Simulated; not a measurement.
# Zr3TiC4: properties of a relaxed candidate, part 2 of 4

Aim: for this structure of Zr3TiC4, see whether it has a gap, which orbitals make up the states near it and how charge is shared, tighten the relaxation, test it by its phonons and repeat the electronic structure at other levels of theory.

DFT PBE, scalar-relativistic, plane waves, PAW. Earlier steps stand in the parts before.

### 4 Relaxing to 0.001 eV/Å, on the response runs' mesh and smearing

The input, input.yaml:

```yaml
crystal:
  lattice:
    - [3.2796323, 0.0, 0.0]
    - [0.0, 3.2796323, 0.0]
    - [0.0, 0.0, 9.2329798]
  atoms:
    - { symbol: Zr, position: [0.0, 0.0, 0.24287] }
    - { symbol: Zr, position: [0.5, 0.5, 0.5] }
    - { symbol: Zr, position: [0.0, 0.0, 0.75713] }
    - { symbol: Ti, position: [0.5, 0.5, 0.0] }
    - { symbol: C, position: [0.0, 0.0, 0.0] }
    - { symbol: C, position: [0.5, 0.5, 0.240359] }
    - { symbol: C, position: [0.0, 0.0, 0.5] }
    - { symbol: C, position: [0.5, 0.5, 0.759641] }
basis:
  ecutwfc: 420
kpoints:
  mp_grid: { grid: [12, 12, 4] }
hamiltonian:
  xc: pbe
scf:
  occupations: { method: fermi_dirac, width: 0.15 }
output:
  forces: true
  stress: true
  eigenvalues: true
relax:
  adjacent_minimum: "off"
  f_tol: 0.001
  max_steps: 60
  cell: { stress_tol: 0.01 }
```

Started as:

```sh
$ dft run input.yaml --threads 4 --pin off --max-ram 8192MiB --backend cpu --events-out ev --progress --plain --runs-dir out
```

Output:

```text
Warning: RAYON_NUM_THREADS=4 ignored (pool sized by the plan → 4); use --threads N
band count auto-derived: 41 (N_el = 64.0; filled up to band 32; 40 by the electrons, moments and atoms)
Engine: dft, aarch64-unknown-linux-gnu
Pseudopotentials: kind: paw
Pseudopotential: Zr, paw, valence charge 12, recommended cutoff 420 eV (normal), Zr.paw
Pseudopotential: Ti, paw, valence charge 12, recommended cutoff 420 eV (normal), Ti.paw
Pseudopotential: C, paw, valence charge 4, recommended cutoff 420 eV (normal), C.paw
Functional definition: PBE
  parameter kappa = 0.804
  parameter beta = 0.06672455060314922
  exchange = pbe_x(kappa = kappa, mu = beta*pi^2/3)
  correlation = pbe_c(beta = beta)
Crystal: 8 atoms, lattice volume = 99.310 Å³
Basis set: ecut = 420 eV, 1959 PW (Γ), exchange–correlation on 48×48×128 points (8 copies of the dense FFT grid, shifted against one another)
Bands: 41, of which v1, the nominal top of the filled ones, is band 32 counted from 1 (31 counted from 0)
Symmetry: 16 space group operations
Space group: P4/mmm (ITA 123), of the structure as read, at distance tolerance 4.6e-5 Å
k-points: 84 of 576
Non-local potential: Zr, projectors of the file, l = 0: 3, l = 1: 2, l = 2: 2, l = 3: 2
Non-local potential: Ti, projectors of the file, l = 0: 3, l = 1: 2, l = 2: 3, l = 3: 1
Non-local potential: C, projectors of the file, l = 0: 2, l = 1: 2, l = 2: 1
PAW form: soft (Blöchl's): semilocal exchange-correlation on the pseudo side does not see the compensation charge
PAW one-centre angular grid: Zr, 590 points (default); XC on 64 Gauss nodes
PAW one-centre angular grid: Ti, 590 points (default); XC on 64 Gauss nodes
PAW one-centre angular grid: C, 110 points (default); XC on 64 Gauss nodes
Initial density: superposition of atomic densities (neutral atoms: chi_scale 0, normalization atom), corrected by the library's trained network
Initial wavefunctions: pseudopotential atomic-orbital guess
Functional: x = pbe(κ = 0.804, μ = 0.2195149727645171), c = pbe(β = 0.06672455060314922)
SCF iter   1: F=—  HF=-16061.363651 eV  |F-HF|=—  |Δ(HF+E_count)|=         —  Δρ=4.51e-3  dr2=8.39e-2  ethr=1.77e-3  ⟨swp⟩=4.2  Hψ=12781  notcnv=0
preconditioner: auto → Kerker (q_TF=auto, 2.536 Å⁻¹)  [metal: Δε(μ)=0.008 eV  Ē_g=6.955 eV  σ=0.150 eV  W_gap=0.01  n_scr=26 (ndim 8)  ℏωp=21.1 eV  f_vac=0.000  D(μ)=1.29/eV (n_scr^D=4)]
SCF iter   2: F=—  HF=-16061.358301 eV  |F-HF|=—  |Δ(HF+E_count)|=   5.35e-3  Δρ=2.42e-3  dr2=3.33e-2  ethr=1.31e-4  ⟨swp⟩=1.0  Hψ=4117  notcnv=0
SCF iter   3: F=—  HF=-16061.355553 eV  |F-HF|=—  |Δ(HF+E_count)|=   2.75e-3  Δρ=4.29e-4  dr2=1.83e-3  ethr=5.20e-5  ⟨swp⟩=1.2  Hψ=3489  notcnv=0
SCF iter   4: F=—  HF=-16061.355369 eV  |F-HF|=—  |Δ(HF+E_count)|=   1.84e-4  Δρ=1.92e-4  dr2=1.08e-4  ethr=2.87e-6  ⟨swp⟩=1.6  Hψ=3577  notcnv=0
SCF iter   5: F=—  HF=-16061.355353 eV  |F-HF|=—  |Δ(HF+E_count)|=   1.63e-5  Δρ=5.79e-5  dr2=7.80e-6  ethr=1.69e-7  ⟨swp⟩=2.0  Hψ=4165  notcnv=0
SCF iter   6: F=—  HF=-16061.355288 eV  |F-HF|=—  |Δ(HF+E_count)|=   6.52e-5  Δρ=1.71e-5  dr2=4.45e-7  ethr=1.22e-8  ⟨swp⟩=2.0  Hψ=4800  notcnv=0
SCF iter   7: F=-16061.355288 eV  HF=-16061.355288 eV  |F-HF|=4.06e-9  |Δ(HF+E_count)|=   1.25e-8  Δρ=3.67e-6  dr2=1.23e-8  ethr=1.56e-10  ⟨swp⟩=5.1  Hψ=11783  notcnv=0
SCF 1 converged in 7 iterations: F = -16061.355288 eV  dr2 = 1.23e-8
relax step   1: F+E_penalty+E_count = -16061.35528793 eV  Δ(F+E_penalty+E_count) = +0.000e0 eV  max|allowed force component| = 6.751e-3 eV/Å  Δτ_max = 0.0000 Å  P = +0.049 GPa  Ω = 99.310 Å³  (7 SCF iters, dr2 threshold 1.00e-7 eV, accepted)
Crystal: 8 atoms, lattice volume = 99.340 Å³
Initial density: handed on by an earlier stage of this run
Initial wavefunctions: those handed on with the density
iter 1 solved again at ethr=6.77e-8 eV; its pass at ethr=3.10e-3 eV (dr2=4.34e-5 eV) is discarded
SCF iter   1: F=—  HF=-16061.355343 eV  |F-HF|=—  |Δ(HF+E_count)|=         —  Δρ=1.24e-4  dr2=4.17e-5  ethr=6.77e-8  ⟨swp⟩=2.3  Hψ=14219  notcnv=0
preconditioner: auto → Kerker (q_TF=auto, 2.536 Å⁻¹)  [metal: Δε(μ)=0.030 eV  Ē_g=6.982 eV  σ=0.150 eV  W_gap=0.05  n_scr=26 (ndim 8)  ℏωp=21.1 eV  f_vac=0.000  D(μ)=1.28/eV (n_scr^D=4)]
SCF iter   2: F=—  HF=-16061.355277 eV  |F-HF|=—  |Δ(HF+E_count)|=   6.68e-5  Δρ=6.72e-5  dr2=1.70e-5  ethr=6.51e-8  ⟨swp⟩=1.0  Hψ=3444  notcnv=0
SCF iter   3: F=—  HF=-16061.355268 eV  |F-HF|=—  |Δ(HF+E_count)|=   8.67e-6  Δρ=1.12e-5  dr2=1.18e-6  ethr=2.66e-8  ⟨swp⟩=2.0  Hψ=4061  notcnv=0
SCF iter   4: F=—  HF=-16061.355268 eV  |F-HF|=—  |Δ(HF+E_count)|=   1.30e-7  Δρ=4.25e-6  dr2=8.02e-8  ethr=1.84e-9  ⟨swp⟩=1.3  Hψ=3501  notcnv=0
iter 5 did not close the SCF: its close was put off for the readings that it lacked (scf_convergence_deferred on its scf_iter line)
SCF iter   5: F=-16061.355268 eV  HF=-16061.355268 eV  |F-HF|=3.36e-9  |Δ(HF+E_count)|=   1.14e-8  Δρ=1.24e-6  dr2=4.48e-9  ethr=1.25e-10  ⟨swp⟩=2.0  Hψ=3865  notcnv=0
SCF iter   6: F=-16061.355268 eV  HF=-16061.355268 eV  |F-HF|=3.09e-11  |Δ(HF+E_count)|=  4.62e-10  Δρ=3.04e-7  dr2=9.64e-11  ethr=7.00e-12  ⟨swp⟩=2.0  Hψ=10163  notcnv=0
SCF 2 converged in 6 iterations: F = -16061.355268 eV  dr2 = 9.64e-11
relax step   2: F+E_penalty+E_count = -16061.35526771 eV  Δ(F+E_penalty+E_count) = +2.022e-5 eV  max|allowed force component| = 2.191e-3 eV/Å  Δτ_max = 0.0006 Å  P = -0.024 GPa  Ω = 99.340 Å³  energy of the carried Pulay correction = -3.912e-5 eV  (6 SCF iters, dr2 threshold 2.25e-8 eV, accepted)
Crystal: 8 atoms, lattice volume = 99.328 Å³
iter 1 solved again at ethr=2.43e-9 eV; its pass at ethr=3.10e-3 eV (dr2=1.56e-6 eV) is discarded
SCF iter   1: F=—  HF=-16061.355351 eV  |F-HF|=—  |Δ(HF+E_count)|=         —  Δρ=2.92e-5  dr2=1.35e-6  ethr=2.43e-9  ⟨swp⟩=2.1  Hψ=14816  notcnv=0
preconditioner: auto → Kerker (q_TF=auto, 2.536 Å⁻¹)  [metal: Δε(μ)=0.031 eV  Ē_g=6.983 eV  σ=0.150 eV  W_gap=0.05  n_scr=26 (ndim 8)  ℏωp=21.1 eV  f_vac=0.000  D(μ)=1.28/eV (n_scr^D=4)]
SCF iter   2: F=—  HF=-16061.355284 eV  |F-HF|=—  |Δ(HF+E_count)|=   6.62e-5  Δρ=1.21e-5  dr2=2.87e-7  ethr=2.11e-9  ⟨swp⟩=2.0  Hψ=5597  notcnv=0
SCF iter   3: F=—  HF=-16061.355284 eV  |F-HF|=—  |Δ(HF+E_count)|=   4.24e-8  Δρ=1.91e-6  dr2=1.95e-8  ethr=4.48e-10  ⟨swp⟩=2.0  Hψ=4540  notcnv=0
SCF iter   4: F=—  HF=-16061.355284 eV  |F-HF|=—  |Δ(HF+E_count)|=   2.28e-9  Δρ=6.22e-7  dr2=2.77e-9  ethr=3.04e-11  ⟨swp⟩=1.7  Hψ=3702  notcnv=0
iter 5 did not close the SCF: its close was put off for the readings that it lacked (scf_convergence_deferred on its scf_iter line)
SCF iter   5: F=-16061.355284 eV  HF=-16061.355284 eV  |F-HF|=2.60e-10  |Δ(HF+E_count)|=  3.24e-10  Δρ=3.27e-7  dr2=3.15e-10  ethr=4.33e-12  ⟨swp⟩=1.4  Hψ=3538  notcnv=0
SCF iter   6: F=-16061.355284 eV  HF=-16061.355284 eV  |F-HF|=1.09e-11  |Δ(HF+E_count)|=  1.82e-11  Δρ=1.04e-7  dr2=1.33e-11  ethr=1.00e-12  ⟨swp⟩=2.0  Hψ=9869  notcnv=0
SCF 3 converged in 6 iterations: F = -16061.355284 eV  dr2 = 1.33e-11
relax step   3: F+E_penalty+E_count = -16061.35528435 eV  Δ(F+E_penalty+E_count) = -1.664e-5 eV  max|allowed force component| = 5.198e-4 eV/Å  Δτ_max = 0.0001 Å  P = +0.005 GPa  Ω = 99.328 Å³  energy of the carried Pulay correction = -2.339e-5 eV  (6 SCF iters, dr2 threshold 1.43e-9 eV, accepted)
Initial wavefunctions: pseudopotential atomic-orbital guess (no wavefunctions were taken with the density)
iter 1 solved again at ethr=1.86e-8 eV; its pass at ethr=3.10e-3 eV (dr2=1.19e-5 eV) is discarded
SCF iter   1: F=—  HF=-16061.355395 eV  |F-HF|=—  |Δ(HF+E_count)|=         —  Δρ=1.71e-5  dr2=1.19e-8  ethr=1.86e-8  ⟨swp⟩=3.3  Hψ=22425  notcnv=0
preconditioner: auto → Kerker (q_TF=auto, 2.536 Å⁻¹)  [metal: Δε(μ)=0.031 eV  Ē_g=6.982 eV  σ=0.150 eV  W_gap=0.05  n_scr=26 (ndim 8)  ℏωp=21.1 eV  f_vac=0.000  D(μ)=1.28/eV (n_scr^D=4)]
SCF iter   2: F=—  HF=-16061.355330 eV  |F-HF|=—  |Δ(HF+E_count)|=   6.48e-5  Δρ=8.64e-6  dr2=2.50e-9  ethr=1.87e-11  ⟨swp⟩=3.0  Hψ=7151  notcnv=0
SCF iter   3: F=—  HF=-16061.355330 eV  |F-HF|=—  |Δ(HF+E_count)|=   2.10e-7  Δρ=3.93e-6  dr2=5.65e-10  ethr=3.91e-12  ⟨swp⟩=1.0  Hψ=3444  notcnv=0
SCF iter   4: F=—  HF=-16061.355331 eV  |F-HF|=—  |Δ(HF+E_count)|=   5.42e-8  Δρ=1.19e-7  dr2=9.39e-12  ethr=1.00e-12  ⟨swp⟩=2.1  Hψ=4926  notcnv=0
iter 5 did not close the SCF: its close was put off for the readings that it lacked (scf_convergence_deferred on its scf_iter line)
SCF iter   5: F=-16061.355331 eV  HF=-16061.355331 eV  |F-HF|=1.82e-12  |Δ(HF+E_count)|=  1.82e-12  Δρ=6.22e-8  dr2=2.22e-12  ethr=1.00e-12  ⟨swp⟩=1.0  Hψ=3444  notcnv=0
iter 6 did not close the SCF: its close was put off for the readings that it lacked (scf_convergence_deferred on its scf_iter line)
SCF iter   6: F=-16061.355331 eV  HF=-16061.355331 eV  |F-HF|=1.82e-12  |Δ(HF+E_count)|=  1.82e-12  Δρ=2.61e-8  dr2=3.86e-13  ethr=1.00e-12  ⟨swp⟩=1.0  Hψ=3444  notcnv=0
iter 7 did not close the SCF: its close was put off for the readings that it lacked (scf_convergence_deferred on its scf_iter line)
SCF iter   7: F=-16061.355331 eV  HF=-16061.355331 eV  |F-HF|=0.00e0  |Δ(HF+E_count)|=  1.82e-12  Δρ=4.30e-9  dr2=1.08e-14  ethr=1.00e-12  ⟨swp⟩=1.0  Hψ=3444  notcnv=0
iter 8 did not close the SCF: its close was put off for the readings that it lacked (scf_convergence_deferred on its scf_iter line)
SCF iter   8: F=-16061.355331 eV  HF=-16061.355331 eV  |F-HF|=0.00e0  |Δ(HF+E_count)|=  3.64e-12  Δρ=2.02e-9  dr2=1.96e-15  ethr=1.00e-12  ⟨swp⟩=1.0  Hψ=3444  notcnv=0
SCF iter   9: F=-16061.355331 eV  HF=-16061.355331 eV  |F-HF|=3.64e-12  |Δ(HF+E_count)|=    0.00e0  Δρ=8.84e-10  dr2=3.83e-16  ethr=1.00e-12  ⟨swp⟩=2.0  Hψ=9649  notcnv=0
SCF 4 converged in 9 iterations: F = -16061.355331 eV  dr2 = 3.83e-16
relax step   4: F+E_penalty+E_count = -16061.35533052 eV  Δ(F+E_penalty+E_count) = -4.617e-5 eV  max|allowed force component| = 5.190e-4 eV/Å  Δτ_max = 0.0000 Å  P = +0.005 GPa  Ω = 99.328 Å³  stress off target by 8.89e-3 GPa  SCF on the basis re-selected at this cell (its energy is not comparable with the rows above)  (9 SCF iters)
basis re-selected at this cell: Δ(F+E_penalty+E_count) = -4.617e-5 eV, ΔP = +0.000 GPa vs the last step (what re-selecting the basis moved, of the pressure what is left beyond the Pulay correction that the steps carried, after the strain that the cell walked since its last selection, with what the two solves' SCF thresholds leave and, on support functions, any second-order correction that the steps lacked; it is no measure of the basis error at this ecutwfc). This SCF's stress stands 8.89e-3 GPa from its target on what of the cell is left free (relax.cell.stress_tol is 1.00e-2 GPa) and its largest allowed force component is 5.19e-4 eV/Å (relax.f_tol is 1.00e-3 eV/Å): within both
SCF converged after 9 iterations
Free energy (F): -16061.355331 eV
Harris-Foulkes:  -16061.355331 eV  (|F-HF|=3.64e-12)
Internal energy: -16061.255626 eV  (E = F + TS)
E sigma→0 (E₀):  -16061.305478 eV
Entropy (-TS):   -0.099704 eV (-12.463 meV/atom)
Fermi energy:    14.628915 eV
--- Per-component energies (eV) ---
  E_band       = -269.429688
  E_kinetic    = 1628.157395
  E_local      = -2629.946788  (includes V_loc(G=0)·N_el)
  E_nonlocal   = 345.507698
  E_hartree    = 879.667851
  E_xc         = -781.114840
  E_vxc        = -941.598886  (∫ρ·V_xc dr)
  E_paw        = -10300.901803  (= ΣΔE_a)
  E_vpaw       = -430.885031  (= ΣTr[D̂ρ^β])
  E_aug_tail   = 0.000222  (compensation charges beyond the density's cutoff)
  E_ewald      = -5202.625360
  E_smearing   = -0.099704  (= −TS)
  E_closure    = 0.000000  (closes the sum)
  Σ components = -16061.355331   (vs F -16061.355331, Δ=0.00e0)
--- Forces (eV/Å), atoms counted from 1 ---
  atom   1  Zr     0.00000000     0.00000000     0.00008339
  atom   2  Zr    -0.00000000     0.00000000     0.00000000
  atom   3  Zr     0.00000000     0.00000000    -0.00008339
  atom   4  Ti     0.00000000     0.00000000     0.00000000
  atom   5  C      0.00000000    -0.00000000     0.00000000
  atom   6  C      0.00000000     0.00000000    -0.00051902
  atom   7  C      0.00000000     0.00000000     0.00000000
  atom   8  C      0.00000000     0.00000000     0.00051902
  max |Σ_I F_I| component: 1.08e-19 eV/Å
--- Stress (GPa, compression-positive) ---
        0.003363       0.000000       0.000000
        0.000000       0.003363       0.000000
        0.000000       0.000000       0.008889
  P = ⅓ Tr σ = 0.0052 GPa (0.052 kbar)
--- Band table (eV; the first three rows and the last of 84) ---
  k-point 0: bands = ["-42.2942", "-33.3919", "-33.2610", "-33.2423", "-18.4998", "-18.4998", "-18.4879", "-11.7732", "-11.4877", "-11.3398", "-11.3398", "-11.2213", "-11.1832", "-11.1832", "-11.1200", "-11.1200", "3.1353", "4.3190", "4.3705", "4.6863", "11.2621", "11.4085", "12.3149", "12.9185", "14.0160", "14.0700", "14.0806", "14.0806", "14.2264", "14.2264", "14.6889", "14.6889", "15.5956", "15.5959", "15.5959", "15.6823", "15.6823", "15.6910", "16.2272", "16.8651", "17.8774"]
  k-point 1: bands = ["-42.2942", "-33.3919", "-33.2609", "-33.2423", "-18.4998", "-18.4998", "-18.4879", "-11.7787", "-11.4738", "-11.3398", "-11.3398", "-11.2298", "-11.1830", "-11.1830", "-11.1201", "-11.1201", "3.2525", "4.0058", "4.4509", "4.7718", "11.2071", "12.0303", "12.0814", "12.9901", "13.5875", "14.1331", "14.1331", "14.2827", "14.2827", "14.5618", "14.5994", "14.6446", "14.6446", "15.0431", "15.0431", "15.4503", "16.2288", "16.3660", "16.3660", "17.7671", "17.8444"]
  k-point 2: bands = ["-42.2942", "-33.3919", "-33.2609", "-33.2424", "-18.4998", "-18.4998", "-18.4879", "-11.7839", "-11.4593", "-11.3398", "-11.3398", "-11.2392", "-11.1829", "-11.1829", "-11.1202", "-11.1202", "3.5389", "3.6147", "4.4856", "4.8113", "11.5213", "11.6184", "13.1428", "13.1672", "13.1994", "13.3028", "14.2010", "14.2010", "14.3773", "14.3773", "14.6111", "14.6111", "14.7270", "14.7270", "15.0410", "15.0926", "16.2305", "16.9063", "16.9063", "17.5959", "17.5959"]
  k-point 83: bands = ["-42.2750", "-33.2931", "-33.1801", "-33.1800", "-18.6040", "-18.6040", "-18.4628", "-11.8142", "-11.8142", "-11.6027", "-11.6027", "-11.4838", "-11.4838", "-11.4506", "-11.3672", "-11.3596", "4.6370", "4.6570", "4.6794", "5.2954", "11.5188", "11.5188", "12.5506", "12.5506", "12.5680", "12.5680", "12.6398", "12.6398", "12.9668", "13.0333", "13.1865", "13.2894", "15.7898", "15.7898", "15.9022", "15.9022", "17.3232", "18.1092", "18.2340", "18.5407", "18.5407"]
--- Relaxed structure (3 steps of the walk, 3 accepted, 1 SCFs on fresh bases) ---
  F+E_penalty+E_count = -16061.35533052 eV   max|allowed force component| = 5.190e-4 eV/Å   (the final SCF, on the basis selected at the relaxed cell)
  cell:  # Å, volume = 99.3281 Å³
    - [3.2802806092391625, -1.0655936058915139e-35, 0.0]
    - [-1.0655936058915138e-36, 3.2802806092391625, 0.0]
    - [0.0, 0.0, 9.231025716375374]
  atoms:
    - { symbol: Zr, position: [-3.46773869869669e-37, -4.4802825564556726e-38, 0.24293072702474824] }
    - { symbol: Zr, position: [0.5000000000000001, 0.5000000000000001, 0.5] }
    - { symbol: Zr, position: [-1.4605721134045493e-37, 6.989240788070849e-38, 0.7570692729752517] }
    - { symbol: Ti, position: [0.5000000000000001, 0.5000000000000001, -9.173993289298654e-23] }
    - { symbol: C, position: [-3.7544767823098535e-37, 4.1218599519392184e-38, -9.173993289298654e-23] }
    - { symbol: C, position: [0.5000000000000001, 0.5000000000000001, 0.24041586915420982] }
    - { symbol: C, position: [-7.840494473797427e-37, -1.612901720324042e-38, 0.5] }
    - { symbol: C, position: [0.5000000000000001, 0.5000000000000001, 0.7595841308457902] }
```

Wall time 23 s (4 threads of Arm Neoverse V1, shared host); peak memory 0.64 GiB.

Step by step:

| step | energy from step 1 (eV/cell) | largest force component (eV/Å) | pressure (GPa) | volume (Å³) |
| --- | --- | --- | --- | --- |
| 1 | 0.0000 | 0.0068 | 0.05 | 99.31 |
| 2 | 0.0000 | 0.0022 | -0.02 | 99.34 |
| 3 | 0.0000 | 0.0005 | 0.00 | 99.33 |
| 4 | 0.0000 | 0.0005 | 0.01 | 99.33 |

Step 1 is the start. Step 4 repeats the geometry before it on a plane-wave basis chosen anew for that cell, so its energy need not be comparable with the rows above.

|  | before | after | change |
| --- | --- | --- | --- |
| a (Å) | 3.280 | 3.280 | 0.0 % |
| b (Å) | 3.280 | 3.280 | 0.0 % |
| c (Å) | 9.233 | 9.231 | 0.0 % |
| volume (Å³/atom) | 12.41 | 12.42 | 0.0 % |
| shortest distance (Å) | 2.219 | 2.219 | 0.0 % |
| space group (0.01 Å) | P4/mmm | P4/mmm | same |

Forces and stress were held to the start's 16 operations: a distortion of lower symmetry was not tested.

(Continued in part 3 of 4.)
